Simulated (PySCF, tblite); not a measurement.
# C3H11Ge2OP: geometry, infrared bands and NMR shifts

Wanted: the infrared bands and NMR shifts of C3H11Ge2OP (`C[C@@H]([GeH3])[Ge@@H]([PH2])[CH]=O`), by calculation.

Computed with tblite 0.8.0 and PySCF 2.14.0, with density-fitted response routines of our own, on a single molecule in the gas phase. Atoms are numbered from 0 throughout.

### 1 The starting structure

18 atoms, charge 0, multiplicity 1; geometry from: force field or distance geometry start.

Bonds of the start (Å): C0–C1 1.52, C1–Ge2 1.95, C1–Ge3 1.91, Ge3–P4 2.30, Ge3–C5 1.92, C5–O6 1.22, C0–H7 1.11, C0–H8 1.11, C0–H9 1.09, C1–H10 1.11, Ge2–H11 1.55, Ge2–H12 1.54, Ge2–H13 1.55, Ge3–H14 1.56, P4–H15 1.45, P4–H16 1.45, C5–H17 1.08.

### 2 Geometry optimisation with GFN2-xTB

What the job is given:

```
{"job": {"kind": "relax", "xc": "GFN2-xTB", "basis": "xTB"}, "charge": 0, "multiplicity": 1}
C      1.220300     0.506700    -1.926200
C      0.714100    -0.472500    -0.884000
Ge     1.892900    -0.307100     0.659500
Ge    -1.115200    -0.061600    -0.542900
P     -2.164600    -1.518700     0.892900
C     -1.425700     1.743000     0.049800
O     -2.564400     2.160100    -0.042000
H      1.299300     1.480700    -1.395800
H      0.455300     0.537000    -2.732700
H      2.177400     0.173000    -2.337100
H      0.787700    -1.488000    -1.324500
H      1.531500    -1.294300     1.803800
H      3.306700    -0.698600     0.184200
H      1.999400     1.151000     1.184600
H     -1.880600    -0.172700    -1.902300
H     -2.073300    -2.898400     0.456700
H     -3.572600    -1.159700     0.879200
H     -0.596900     2.326400     0.435800
```

Started as:

```
$ OMP_NUM_THREADS=1 python probes_run.py task.json out
```

One launch serves the whole session: the jobs run in the order shown.

What it wrote:

```text
step      E/eV     max force
  0    -608.77144    2.495
  1    -609.03357    1.895
  2    -609.35909    1.556
  3    -609.49201    1.011
  4    -609.60472    0.710
  5    -609.64305    0.443
  6    -609.66050    0.317
  7    -609.67123    0.348
  8    -609.67929    0.309
  9    -609.68641    0.219
 10    -609.69208    0.200
 11    -609.69717    0.201
 12    -609.70201    0.198
 13    -609.70651    0.178
 14    -609.71078    0.161
 15    -609.71503    0.182
 16    -609.71889    0.182
 17    -609.72206    0.133
 18    -609.72442    0.102
 19    -609.72602    0.101
 20    -609.72717    0.081
 21    -609.72828    0.072
 22    -609.72957    0.085
 23    -609.73096    0.094
 24    -609.73216    0.083
 25    -609.73308    0.083
 26    -609.73400    0.077
 27    -609.73527    0.101
 28    -609.73692    0.133
 29    -609.73866    0.135
 30    -609.74028    0.099
 31    -609.74187    0.107
 32    -609.74360    0.111
 33    -609.74568    0.164
 34    -609.74782    0.159
 35    -609.74954    0.100
 36    -609.75078    0.088
 37    -609.75190    0.082
 38    -609.75313    0.090
 39    -609.75424    0.089
 40    -609.75507    0.062
 41    -609.75571    0.077
 42    -609.75628    0.085
 43    -609.75674    0.062
 44    -609.75710    0.058
 45    -609.75742    0.056
 46    -609.75778    0.077
 47    -609.75823    0.078
 48    -609.75880    0.051
 49    -609.75918    0.051
 50    -609.75954    0.050
 51    -609.75993    0.061
 52    -609.76031    0.056
 53    -609.76063    0.045
 54    -609.76091    0.039
 55    -609.76124    0.063
 56    -609.76169    0.077
 57    -609.76224    0.083
 58    -609.76270    0.063
 59    -609.76300    0.052
 60    -609.76320    0.038
 61    -609.76339    0.046
 62    -609.76360    0.047
 63    -609.76380    0.034
 64    -609.76401    0.034
 65    -609.76418    0.033
 66    -609.76443    0.044
 67    -609.76462    0.035
 68    -609.76480    0.041
 69    -609.76498    0.037
 70    -609.76520    0.038
 71    -609.76544    0.038
 72    -609.76568    0.046
 73    -609.76590    0.050
 74    -609.76612    0.045
 75    -609.76632    0.038
 76    -609.76644    0.092
 77    -609.76662    0.036
 78    -609.76673    0.026
 79    -609.76690    0.031
 80    -609.76697    0.032
 81    -609.76716    0.029
 82    -609.76734    0.035
 83    -609.76761    0.036
 84    -609.76784    0.031
 85    -609.76804    0.032
 86    -609.76818    0.080
 87    -609.76833    0.042
 88    -609.76847    0.033
 89    -609.76869    0.029
 90    -609.76876    0.025
 91    -609.76883    0.015
 92    -609.76886    0.013
 93    -609.76890    0.017
 94    -609.76893    0.023
 95    -609.76898    0.022
 96    -609.76902    0.017
 97    -609.76906    0.016
 98    -609.76909    0.013
 99    -609.76912    0.016
100    -609.76914    0.015
101    -609.76917    0.011
102    -609.76919    0.014
103    -609.76922    0.014
104    -609.76927    0.026
105    -609.76934    0.022
106    -609.76947    0.033
107    -609.76963    0.032
108    -609.76975    0.021
109    -609.76982    0.017
110    -609.76986    0.033
111    -609.76992    0.021
112    -609.77001    0.030
113    -609.77013    0.030
114    -609.77022    0.028
115    -609.77027    0.024
116    -609.77035    0.018
117    -609.77043    0.019
118    -609.77050    0.021
119    -609.77056    0.028
120    -609.77064    0.034
121    -609.77075    0.035
122    -609.77088    0.028
123    -609.77096    0.020
124    -609.77101    0.020
125    -609.77105    0.018
126    -609.77110    0.015
127    -609.77116    0.018
128    -609.77124    0.022
129    -609.77133    0.025
130    -609.77145    0.027
131    -609.77158    0.024
132    -609.77169    0.021
133    -609.77176    0.019
134    -609.77183    0.024
135    -609.77193    0.029
136    -609.77203    0.030
137    -609.77212    0.023
138    -609.77218    0.023
139    -609.77223    0.024
140    -609.77231    0.026
141    -609.77239    0.026
142    -609.77246    0.022
143    -609.77250    0.023
144    -609.77254    0.020
145    -609.77264    0.033
146    -609.77279    0.045
147    -609.77299    0.047
148    -609.77313    0.030
149    -609.77321    0.016
150    -609.77325    0.017
151    -609.77331    0.021
152    -609.77337    0.023
153    -609.77342    0.020
154    -609.77345    0.013
155    -609.77347    0.011
156    -609.77349    0.009
```

Hardware: 1 thread of Intel Xeon at 2.50GHz, shared host.

The steps of the relaxation: (not every step is listed)

```csv
step,energy from step 0 (eV),largest force (eV/Å)
0,0.0000,2.4954
1,-0.2621,1.8954
2,-0.5877,1.5560
3,-0.7206,1.0107
4,-0.8333,0.7100
5,-0.8716,0.4432
6,-0.8891,0.3173
7,-0.8998,0.3477
8,-0.9079,0.3093
22,-0.9581,0.0854
36,-0.9793,0.0883
50,-0.9881,0.0504
64,-0.9926,0.0341
78,-0.9953,0.0260
92,-0.9974,0.0133
106,-0.9980,0.0328
120,-0.9992,0.0335
134,-1.0004,0.0240
148,-1.0017,0.0302
151,-1.0019,0.0213
152,-1.0019,0.0233
153,-1.0020,0.0201
154,-1.0020,0.0129
155,-1.0020,0.0106
156,-1.0021,0.0086
```

Distances of close pairs at the start and the end, largest changes first:

```csv
bond,before (Å),after (Å),change (Å)
C1–Ge3,1.906,2.006,+0.100
Ge3–C5,1.925,2.000,+0.076
P4–H16,1.453,1.390,-0.063
P4–H15,1.450,1.390,-0.060
Ge2–H11,1.554,1.496,-0.058
Ge2–H13,1.553,1.497,-0.057
Ge2–H12,1.542,1.500,-0.042
C5–H17,1.085,1.113,+0.029
```

The final coordinates are the input of the step that follows.

### 3 Vibrational analysis with GFN2-xTB

What the job is given:

```
{"job": {"kind": "ir", "xc": "GFN2-xTB", "basis": "xTB"}, "charge": 0, "multiplicity": 1}
C      1.195979     0.348595    -2.112508
C      0.707523    -0.467717    -0.923971
Ge     1.817535    -0.142865     0.676007
Ge    -1.220246    -0.103070    -0.505996
P     -1.986314    -1.734916     0.958375
C     -1.391630     1.696762     0.350229
O     -2.171567     2.527649    -0.019909
H      1.152534     1.414982    -1.889507
H      0.581906     0.161760    -2.994657
H      2.230030     0.097049    -2.354206
H      0.780597    -1.532248    -1.163958
H      1.284032    -0.842492     1.885366
H      3.216499    -0.627149     0.435183
H      1.917470     1.318946     0.980820
H     -1.991632    -0.004581    -1.830526
H     -2.098695    -2.669665    -0.063786
H     -3.310153    -1.336009     0.815638
H     -0.722627     1.901287     1.216229
```

What it wrote:

```text
mode    cm-1     km/mol
  1      21.8      0.43
  2      45.4      4.57
  3      65.1      1.63
  4      76.0      1.84
  5      88.7     12.70
  6     109.3      2.03
  7     131.4      4.10
  8     152.7      1.80
  9     206.6      0.47
 10     217.2      0.20
 11     258.9      0.53
 12     286.9      1.42
 13     352.9      6.15
 14     414.6      7.44
 15     493.8     25.28
 16     502.9      5.30
 17     552.8    164.20
 18     605.3    209.47
 19     628.4    145.51
 20     657.0     48.64
 21     674.0     49.19
 22     700.0     44.45
 23     764.7     47.81
 24     774.0    344.59
 25     847.4     97.38
 26     865.3    133.66
 27     978.2      7.06
 28    1030.1     11.89
 29    1068.0     13.16
 30    1105.0      9.10
 31    1124.1     10.95
 32    1248.8      3.63
 33    1326.9     54.66
 34    1416.4      3.01
 35    1491.0      2.31
 36    1494.0      5.28
 37    1723.0    262.03
 38    1771.8    543.22
 39    1963.0    173.90
 40    2048.8    448.02
 41    2066.2    406.76
 42    2251.6     71.66
 43    2315.2    127.64
 44    2648.8    164.60
 45    2906.3     42.00
 46    2977.0     44.55
 47    2983.6     37.71
 48    2996.7     17.27
```

Hardware: 1 thread of Intel Xeon at 2.50GHz, shared host.

The strongest bands and the atoms that carry them (share of the mass-weighted mode):

```csv
cm⁻¹,km/mol,atoms
605,209.5,"H14 35 %, C1 19 %"
774,344.6,"H11 30 %, H13 28 %, H12 27 %"
1723,262.0,"H14 43 %, C5 32 %, O6 25 %"
1772,543.2,"H14 56 %, C5 25 %, O6 18 %"
1963,173.9,"H12 46 %, H13 28 %, H11 26 %"
2049,448.0,"H12 51 %, H13 35 %, H11 12 %"
2066,406.8,"H11 61 %, H13 36 %"
2649,164.6,H17 94 %
```

### 4 Nuclear shieldings: PBE0/pcSseg-1

The job, as its differences from that of step 3:

```diff
@@ -1,2 +1,2 @@
-{"job": {"kind": "ir", "xc": "GFN2-xTB", "basis": "xTB"}, "charge": 0, "multiplicity": 1}
+{"job": {"kind": "nmr", "xc": "PBE0", "basis": "pcSseg-1"}, "charge": 0, "multiplicity": 1}
 C      1.195979     0.348595    -2.112508
```

Method: GIAO PBE0/pcSseg-1 NMR shielding, non-relativistic, gas phase.

What it wrote:

```text
coarse grid: 69160 points
cycle   1  E = -4689.9366430069  dE = -7.910e-01  |g| = 1.398e+00  |ddm| = 3.980e+00
cycle   2  E = -4689.4250660241  dE =  5.116e-01  |g| = 2.079e+00  |ddm| = 2.230e+00
cycle   3  E = -4690.0802327101  dE = -6.552e-01  |g| = 5.380e-01  |ddm| = 1.910e+00
cycle   4  E = -4690.1318057453  dE = -5.157e-02  |g| = 1.094e-01  |ddm| = 3.582e-01
cycle   5  E = -4690.1331852657  dE = -1.380e-03  |g| = 3.210e-02  |ddm| = 9.849e-02
cycle   6  E = -4690.1334352013  dE = -2.499e-04  |g| = 1.114e-02  |ddm| = 4.064e-02
cycle   7  E = -4690.1334614174  dE = -2.622e-05  |g| = 2.569e-03  |ddm| = 1.198e-02
cycle   8  E = -4690.1334629701  dE = -1.553e-06  |g| = 8.097e-04  |ddm| = 3.441e-03
final grid: 141928 points
cycle   9  E = -4690.1334802243  dE =  2.471e-07  |g| = 1.513e-03  |ddm| = 2.987e-03
cycle  10  E = -4690.1334788761  dE =  1.348e-06  |g| = 3.077e-03  |ddm| = 3.330e-03
cycle  11  E = -4690.1334806607  dE = -1.785e-06  |g| = 2.305e-04  |ddm| = 2.128e-03
cycle  12  E = -4690.1334806701  dE = -9.441e-09  |g| = 2.327e-05  |ddm| = 1.888e-04
cycle  13  E = -4690.1334806702  dE = -1.146e-10  |g| = 7.757e-06  |ddm| = 3.065e-05
converged SCF energy = -4690.1334806702

GIAO shielding tensors (ppm)
atom      isotropic    diamagn.    paramagn.     s11        s22        s33       span
  0 C      167.930     245.840     -77.910    154.527    162.161    187.102     32.575
  1 C      176.239     253.240     -77.001    167.360    171.669    189.688     22.328
  2 Ge    1552.562    2757.130   -1204.568   1478.307   1489.567   1689.812    211.504
  3 Ge    1424.164    2758.864   -1334.700   1337.444   1418.590   1516.458    179.014
  4 P      619.908     966.591    -346.683    552.362    616.348    691.015    138.653
  5 C      -54.939     253.425    -308.364   -174.334    -79.401     88.918    263.251
  6 O     -601.177     397.716    -998.893  -1645.538   -536.739    378.745   2024.282
  7 H       30.492      30.507      -0.015     26.355     28.192     36.929     10.574
  8 H       30.008      29.651       0.357     24.203     27.919     37.903     13.700
  9 H       29.959      29.051       0.908     24.061     27.792     38.024     13.963
 10 H       30.888      33.577      -2.689     26.990     28.904     36.772      9.782
 11 H       27.370      29.871      -2.501     19.214     24.507     38.389     19.176
 12 H       27.942      29.906      -1.964     21.194     22.358     40.275     19.081
 13 H       27.934      30.508      -2.574     21.369     22.945     39.489     18.121
 14 H       26.874      31.029      -4.155     20.504     22.210     37.907     17.403
 15 H       30.501      29.201       1.300     24.830     27.689     38.985     14.155
 16 H       30.344      28.652       1.692     24.049     26.890     40.092     16.043
 17 H       19.087      30.227     -11.140     11.907     19.049     26.306     14.399
```

It took 2.8 min on 1 thread of Intel Xeon at 2.50GHz, shared host; peak memory 1.1 GiB.

Shifts follow as δ = σ(reference) − σ, with reference shieldings (ppm) from runs at the same level and on the same kind of geometry: 1H TMS 31.72, 13C TMS 186.9, 17O H2O 336.1, 31P H3PO4 318.4, 73Ge GeMe4 1331. The references are single molecules in the gas phase, so shifts against H2O, NH3, PH3, H3PO4 or CFCl3 are not on the usual liquid scales and can be off by tens of ppm. Atoms listed in one row are averaged.

```csv
atoms,environment,σ (ppm),δ (ppm)
C5,carbonyl carbon,-54.9,241.9
C0,methyl carbon,167.9,19.0
C1,sp3 CH bonded to 2 Ge,176.2,10.7
H17,hydrogen on a carbonyl carbon,19.09,12.63
H14,"hydrogen on a germanium bonded to 2 C, P",26.87,4.84
"H11, H12, H13",hydrogen on a germanium bonded to C,27.75,3.97
"H7, H8, H9",hydrogen on a methyl carbon,30.15,1.56
"H15, H16",hydrogen on a phosphorus bonded to Ge,30.42,1.29
H10,hydrogen on an sp3 CH bonded to 2 Ge,30.89,0.83
Ge3,"germanium bonded to 2 C, P, H",1424,-93
Ge2,"germanium bonded to C, 3 H",1553,-222
P4,"phosphorus bonded to Ge, 2 H",619.9,-301.5
O6,carbonyl oxygen,-601.2,937.3
```

The run also stored atomic charges by several schemes (e):

```csv
atoms,Mulliken,IAO,Hirshfeld,ESP fit
C0,-0.20,-0.41,-0.12,-0.54
C1,-0.80,-0.55,-0.17,-0.05
Ge2,0.25,0.46,0.29,0.29
Ge3,0.29,0.53,0.29,0.12
P4,-0.05,-0.08,-0.01,-0.32
C5,0.01,0.05,0.05,0.55
O6,-0.32,-0.34,-0.21,-0.47
```

Mayer bond orders: C0–C1 1.00, C1–Ge2 0.88, C1–Ge3 0.89, Ge3–P4 1.06, Ge3–C5 0.83, C5–O6 1.96.

### 5 Summary of results

```
                                                              quantity                                    value
                             strongest single infrared mode (GFN2-xTB)                    1772 cm⁻¹, 543 km/mol
                                          zero-point energy (GFN2-xTB)                            73.5 kcal/mol
                                13C shifts against TMS (PBE0/pcSseg-1)                    241.9, 19.0, 10.7 ppm
1H shifts against TMS (PBE0/pcSseg-1, means over atoms taken as alike)  12.63, 4.84, 3.97, 1.56, 1.29, 0.83 ppm
                             73Ge shifts against GeMe4 (PBE0/pcSseg-1)                            -93, -222 ppm
                              31P shifts against H3PO4 (PBE0/pcSseg-1)                               -301.5 ppm
                                17O shifts against H2O (PBE0/pcSseg-1)                                937.3 ppm
```

What this shows: Relaxing lowered the energy by 1.002 eV in 156 steps; the close pair that moved most is C1–Ge3, from 1.906 to 2.006 Å. No mode is imaginary among the 48: a minimum at this level. The strongest single mode, at 1772 cm⁻¹, moves mainly H14. Unscaled tight-binding wavenumbers are off by several per cent, some by more. Its intensities can rank the bands wrongly. At PBE0/pcSseg-1: Shielding is most anisotropic at O6 (span 2024 ppm, paramagnetic term -999 ppm). Spin-orbit coupling is left out, which matters for shieldings and couplings at and beside the heavy atoms.
